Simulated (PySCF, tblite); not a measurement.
**C₅H₆BrSe radical: geometry, infrared bands and EPR parameters**

Wanted: the infrared bands and EPR parameters of C₅H₆BrSe radical (`[CH2]C1=C(Br)[Se]CC1`), by calculation.

Programs: tblite 0.8.0 and PySCF 2.14.0, with density-fitted response routines of our own. Each step states its level of theory. These are calculated values for one molecule in the gas phase, unless marked as measured. Atoms count from 0, in the outputs and in this text.

### Step 1. The molecule as given

13 atoms, charge 0, multiplicity 2; geometry from: force field or distance geometry start.

Bonds of the start (Å): C0–C1 1.49, C1–C2 1.33, C2–Br3 1.93, C2–Se4 1.90, Se4–C5 1.94, C5–C6 1.52, C6–C1 1.50, C0–H7 1.12, C0–H8 1.11, C5–H9 1.11, C5–H10 1.11, C6–H11 1.12, C6–H12 1.10.

### Step 2. Relaxing the molecule with GFN2-xTB

What the job is given:

```
{"job": {"kind": "relax", "xc": "GFN2-xTB", "basis": "xTB"}, "charge": 0, "multiplicity": 2}
C     -1.930500    -0.596200    -0.543500
C     -0.636700     0.078300    -0.242600
C     -0.529500     1.375800     0.020600
Br    -2.044400     2.570100     0.111100
Se     1.231800     2.015400     0.329500
C      1.701000     0.136300     0.490700
C      0.660500    -0.681000    -0.262300
H     -2.592200    -0.561500     0.354600
H     -1.779100    -1.652500    -0.847700
H      2.717000    -0.047400     0.087100
H      1.690400    -0.133300     1.569800
H      0.537000    -1.683900     0.220300
H      0.970200    -0.819400    -1.305200
```

Command:

```console
> OMP_NUM_THREADS=1 python probes_run.py task.json out
```

One launch serves the whole session: the jobs run in the order shown.

What it wrote:

```text
step      E/eV     max force
  0    -569.05190    3.552
  1    -569.35964    2.235
  2    -569.50428    1.393
  3    -569.63434    1.252
  4    -569.75534    1.013
  5    -569.79935    0.700
  6    -569.83968    0.670
  7    -569.88029    0.576
  8    -569.91229    0.536
  9    -569.95932    0.655
 10    -570.00271    0.889
 11    -570.04037    0.776
 12    -570.06759    0.417
 13    -570.08280    0.321
 14    -570.09831    0.325
 15    -570.10588    0.296
 16    -570.11111    0.149
 17    -570.11355    0.124
 18    -570.11520    0.123
 19    -570.11656    0.127
 20    -570.11781    0.099
 21    -570.11876    0.082
 22    -570.11951    0.087
 23    -570.12015    0.084
 24    -570.12066    0.056
 25    -570.12101    0.046
 26    -570.12124    0.044
 27    -570.12144    0.040
 28    -570.12161    0.031
 29    -570.12174    0.030
 30    -570.12182    0.025
 31    -570.12188    0.022
 32    -570.12194    0.021
 33    -570.12200    0.023
 34    -570.12205    0.021
 35    -570.12209    0.017
 36    -570.12212    0.012
 37    -570.12213    0.008
```

Step by step: (not every step is listed)

```csv
step,energy from step 0 (eV),largest force (eV/Å)
0,0.0000,3.5520
1,-0.3077,2.2350
2,-0.4524,1.3927
3,-0.5824,1.2516
4,-0.7034,1.0128
5,-0.7474,0.6997
6,-0.7878,0.6697
7,-0.8284,0.5762
8,-0.8604,0.5359
10,-0.9508,0.8889
12,-1.0157,0.4165
14,-1.0464,0.3248
16,-1.0592,0.1492
18,-1.0633,0.1232
20,-1.0659,0.0992
22,-1.0676,0.0873
24,-1.0688,0.0564
26,-1.0693,0.0441
28,-1.0697,0.0309
30,-1.0699,0.0255
32,-1.0700,0.0213
33,-1.0701,0.0227
34,-1.0701,0.0211
35,-1.0702,0.0170
36,-1.0702,0.0116
37,-1.0702,0.0076
```

Close pairs (by a distance rule), those that changed most:

```
  bond  before (Å)  after (Å)  change (Å)
 C0–C1       1.490      1.352      -0.137
 C1–C2       1.328      1.404      +0.076
C2–Br3       1.931      1.878      -0.053
 C0–H7       1.116      1.075      -0.041
 C0–H8       1.110      1.074      -0.036
Se4–C5       1.943      1.976      +0.032
C6–H11       1.120      1.090      -0.029
C2–Se4       1.899      1.876      -0.024
```

The final coordinates are the input of the step that follows.

### Step 3. Infrared spectrum with GFN2-xTB

What the job is given:

```
{"job": {"kind": "ir", "xc": "GFN2-xTB", "basis": "xTB"}, "charge": 0, "multiplicity": 2}
C     -1.828541    -0.712492    -0.296324
C     -0.668008    -0.033461    -0.150906
C     -0.556644     1.344021     0.096710
Br    -2.016698     2.523263     0.168628
Se     1.179859     2.007726     0.345450
C      1.730889     0.115165     0.478245
C      0.689007    -0.688314    -0.288129
H     -2.781092    -0.220097    -0.224151
H     -1.831336    -1.768601    -0.491503
H      2.737475     0.000609     0.078999
H      1.733223    -0.137606     1.540784
H      0.660792    -1.715813     0.075659
H      0.946687    -0.713913    -1.351189
```

What it wrote:

```text
mode    cm-1     km/mol
  1      83.6      0.64
  2     129.8      0.98
  3     150.8      0.02
  4     174.6      0.61
  5     228.2      1.21
  6     345.6      0.37
  7     416.5      3.02
  8     459.1      1.17
  9     502.3      7.25
 10     573.3      1.33
 11     605.5      3.91
 12     782.0     25.61
 13     791.6      5.50
 14     823.9     41.75
 15     899.1      0.76
 16     947.7      1.16
 17    1016.2      6.46
 18    1045.8      0.46
 19    1096.5      0.32
 20    1144.5      2.80
 21    1221.7     18.16
 22    1285.3      0.23
 23    1313.1      5.14
 24    1395.8      7.21
 25    1433.5      2.72
 26    1462.6      3.40
 27    1540.7      1.29
 28    2946.6      2.73
 29    2956.8     25.31
 30    2994.4     11.84
 31    2996.4     18.19
 32    3126.5      7.10
 33    3159.8     33.35
```

The strongest bands and the atoms that carry them (share of the mass-weighted mode):

```csv
cm⁻¹,km/mol,atoms
502,7.2,"C1 26 %, C5 23 %, C0 16 %"
782,25.6,"H7 42 %, H8 33 %, C0 23 %"
824,41.8,C2 84 %
1222,18.2,"H10 42 %, H11 23 %, C5 13 %"
2957,25.3,"H10 65 %, H12 28 %"
2994,11.8,"H11 75 %, H9 18 %"
2996,18.2,"H9 75 %, H11 16 %"
3160,33.4,"H8 52 %, H7 38 %"
```

### Step 4. EPR parameters: B3LYP/def2-TZVP-core+pcH-1

The job, as its differences from that of step 3:

```diff
@@ -1,2 +1,2 @@
-{"job": {"kind": "ir", "xc": "GFN2-xTB", "basis": "xTB"}, "charge": 0, "multiplicity": 2}
+{"job": {"kind": "epr", "basis": "pcH-1"}, "charge": 0, "multiplicity": 2}
 C     -1.828541    -0.712492    -0.296324
```

Level: UKS B3LYP, def2-TZVP-core on Br Se, pcH-1 on C H, non-relativistic, mean-field spin-orbit, GIAO.

What it wrote:

```text
UKS, coarse grid
  cycle   1  E = -5169.79528998  |g| = 2.15e+00
  cycle   2  E = -5169.69883803  |g| = 9.49e-01
  cycle   3  E = -5169.64611428  |g| = 7.53e-01
  cycle   4  E = -5169.88825994  |g| = 2.02e-01
  cycle   5  E = -5169.90945730  |g| = 6.09e-02
  cycle   6  E = -5169.91035585  |g| = 4.44e-02
  cycle   7  E = -5169.91150953  |g| = 7.64e-03
  cycle   8  E = -5169.91156669  |g| = 4.34e-03
  cycle   9  E = -5169.91158894  |g| = 1.68e-03
  cycle  10  E = -5169.91159220  |g| = 8.18e-04
UKS, final grid
  cycle   1  E = -5169.91164457  |g| = 1.18e-03
  cycle   2  E = -5169.91164321  |g| = 2.02e-03
  cycle   3  E = -5169.91164528  |g| = 1.55e-04
  cycle   4  E = -5169.91164529  |g| = 8.53e-05
  cycle   5  E = -5169.91164530  |g| = 3.31e-05
  cycle   6  E = -5169.91164530  |g| = 1.44e-05
E = -5169.91164530 Eh   <S^2> = 0.7715 (exact 0.7500)
g shifts (ppm)      1          2          3
  rmc          -173       -173       -173
  gc            -11         45         36
  oz_so       -3698      12502      24035
  total       -3880      12377      23899
hyperfine (MHz)  atom isotope    a_iso     a_fc   dipolar eigenvalues
    0   13C      41.52      41.89    -40.25    -38.59     78.84
    1   13C     -41.41     -41.44    -25.29      9.92     15.37
    2   13C      84.09      80.84    -53.25    -51.14    104.39
    3  79Br       7.19      10.64    -71.02    -24.69     95.71
    4  77Se      -5.04       5.22    -89.75    -59.33    149.08
    5   13C      -2.21      -2.31     -0.83      0.04      0.80
    6   13C       4.47       4.47     -1.12      0.24      0.88
    7    1H     -31.88     -31.84    -16.39     -1.22     17.61
    8    1H     -33.01     -32.96    -19.76     -0.15     19.91
    9    1H      -1.02      -1.02     -1.27     -1.00      2.27
   10    1H       4.60       4.61     -1.93     -0.75      2.68
   11    1H      -6.56      -6.58     -1.82     -0.56      2.38
   12    1H     -16.63     -16.64     -2.31     -0.09      2.39
```

Run time: 7.1 min. Hardware: 1 thread of Arm Neoverse V2, shared host; peak memory 1.5 GiB.

Principal g values 1.99844, 2.01470, 2.02622; g(iso) = 2.01312, against 2.00232 for a free electron.

Hyperfine couplings; where a row names several nuclei, a(iso) is their mean (it holds for fast rotation or exchange) and the dipolar term the largest among them:

```csv
nuclei,isotope,a(iso) (MHz),"a(iso) (G, at g = 2.0023)",largest dipolar term (MHz)
C2,13C,84.1,30.0,104.4
C0,13C,41.5,14.8,78.8
C1,13C,-41.4,-14.8,-25.3
"H7, H8",1H,-32.4,-11.6,19.9
"H11, H12",1H,-11.6,-4.1,2.4
Br3,79Br,7.2,2.6,95.7
Se4,77Se,-5.0,-1.8,149.1
C6,13C,4.5,1.6,-1.1
C5,13C,-2.2,-0.8,-0.8
"H9, H10",1H,1.8,0.6,2.7
```

Mulliken spin populations:

C0 0.54; C1 -0.23; C2 0.58; Br3 0.03; Se4 0.13; C5 0.00; C6 0.01; H7 -0.02; H8 -0.02; H9 0.00; H10 0.00; H11 0.00; H12 -0.01

In first order the couplings over 0.8 MHz of 1H, 79Br give 108 distinct lines over 40.4 G, if the averaged nuclei exchange fast; the same motion can average rows kept apart here too.

Orbitals, density, ELF and potential are computed afterwards from the orbital file.

ELF in a plane through or near 10 of the atoms.

Values, 10 rows by 14 columns:
```
0.00 0.00 0.00 0.00 0.00 0.00 0.00 0.00 0.01 0.02 0.00 0.00 0.00 0.00
0.00 0.00 0.00 0.00 0.10 0.24 0.05 0.01 0.58 0.72 0.33 0.03 0.00 0.00
0.00 0.00 0.00 0.11 0.78 0.82 0.63 0.04 0.73 0.35 0.42 0.50 0.03 0.00
0.00 0.00 0.00 0.06 0.53 0.69 0.24 0.76 0.82 0.26 0.76 0.79 0.10 0.00
0.00 0.00 0.18 0.54 0.62 0.85 0.12 0.65 0.80 0.05 0.05 0.03 0.00 0.00
0.00 0.00 0.84 0.99 0.82 0.82 0.56 0.83 0.34 0.57 0.99 0.99 0.14 0.00
0.00 0.00 0.02 0.10 0.04 0.51 0.92 0.37 0.28 0.94 0.57 0.10 0.00 0.00
0.00 0.00 0.00 0.00 0.01 0.61 0.95 0.24 0.40 0.99 0.89 0.04 0.00 0.00
0.00 0.00 0.00 0.00 0.00 0.00 0.01 0.00 0.00 0.01 0.00 0.00 0.00 0.00
0.00 0.00 0.00 0.00 0.00 0.00 0.00 0.00 0.00 0.00 0.00 0.00 0.00 0.00
```
The map spans 10.8 Å across and 10.3 Å up, centred on the molecule. Atoms in the plane (x, y in Å): C0 (1.8, -0.7), C1 (0.7, 0.0), C2 (0.5, 1.3), Br3 (2.0, 2.5), Se4 (-1.2, 2.0), C5 (-1.8, 0.2), C6 (-0.6, -0.7), H7 (2.8, -0.2), H8 (1.9, -1.8), H9 (-2.7, 0.0).

log10 of the density (e/Å³) in the same plane.

Values, 10 rows by 14 columns:
```
-4.0 -4.0 -4.0 -4.0 -3.8 -3.6 -3.7 -3.5 -3.0 -2.8 -3.0 -3.6 -4.0 -4.0
-4.0 -4.0 -4.0 -3.1 -2.4 -2.1 -2.2 -2.3 -1.5 -1.2 -1.5 -2.2 -3.4 -4.0
-4.0 -4.0 -3.2 -2.1 -0.9 -0.3 -0.6 -1.2 -0.3  0.9  0.1 -1.0 -2.4 -3.6
-4.0 -4.0 -2.9 -1.7 -0.4  1.6  0.3  0.0  0.0  0.3  0.0 -0.9 -2.3 -3.4
-4.0 -3.5 -2.0 -1.0 -0.2  0.0 -0.6  0.0  0.1 -0.9 -1.2 -1.6 -2.7 -3.8
-4.0 -3.3 -1.6 -0.4  0.1  0.2  0.1  0.2  0.4  0.2  0.1 -0.7 -2.4 -3.7
-4.0 -4.0 -2.7 -2.0 -1.5 -0.6  0.2 -0.5 -0.6  0.2 -0.5 -1.6 -2.9 -4.0
-4.0 -4.0 -4.0 -3.5 -2.5 -1.5 -1.0 -1.6 -1.5 -0.8 -1.4 -2.4 -3.8 -4.0
-4.0 -4.0 -4.0 -4.0 -4.0 -3.3 -3.1 -3.3 -3.2 -3.0 -3.2 -3.9 -4.0 -4.0
-4.0 -4.0 -4.0 -4.0 -4.0 -4.0 -4.0 -4.0 -4.0 -4.0 -4.0 -4.0 -4.0 -4.0
```
The map spans 10.8 Å across and 10.3 Å up, centred on the molecule. Atoms in the plane (x, y in Å): C0 (1.8, -0.7), C1 (0.7, 0.0), C2 (0.5, 1.3), Br3 (2.0, 2.5), Se4 (-1.2, 2.0), C5 (-1.8, 0.2), C6 (-0.6, -0.7), H7 (2.8, -0.2), H8 (1.9, -1.8), H9 (-2.7, 0.0).

On the surface of density 0.002 e/bohr³ the electrostatic potential runs from -0.60 V near C0 to 1.08 V near H9.

The spin density lies nearest to C2 35 %; C0 26 %; Se4 13 %; C1 9 % (beta excess).

### Step 5. Summary of results

| quantity | value |
| --- | --- |
| strongest single infrared mode (GFN2-xTB) | 824 cm⁻¹, 42 km/mol |
| zero-point energy (GFN2-xTB) | 57.3 kcal/mol |
| g(iso) (B3LYP) | 2.01312 |
| ⟨S²⟩ | 0.772 (exact 0.75) |
| largest a(iso) (averaged by class) | 13C on C2, 84.1 MHz |
| potential on the surface of density 0.002 e/bohr³, 1st and 99th percentile | -0.60 V and 1.08 V |

**Reading.** Over 37 steps the energy fell by 1.070 eV; of the close pairs, C0–C1 changed most, 1.490 to 1.352 Å. All 33 modes are real, so the xTB geometry is a minimum. The strongest single mode, at 824 cm⁻¹, moves mainly C2. Unscaled tight-binding wavenumbers are off by several per cent, some by more. Its intensities can rank the bands wrongly. The largest spin populations lie on C2 (0.58 e), C0 (0.54 e). The isotropic g lies 10.8 ppt above the free-electron value. The hyperfine terms hold no scalar relativity, which the heavier nuclei need. The conformer search found further structures of the same energy, which may be mirror or relabelled copies of this one.
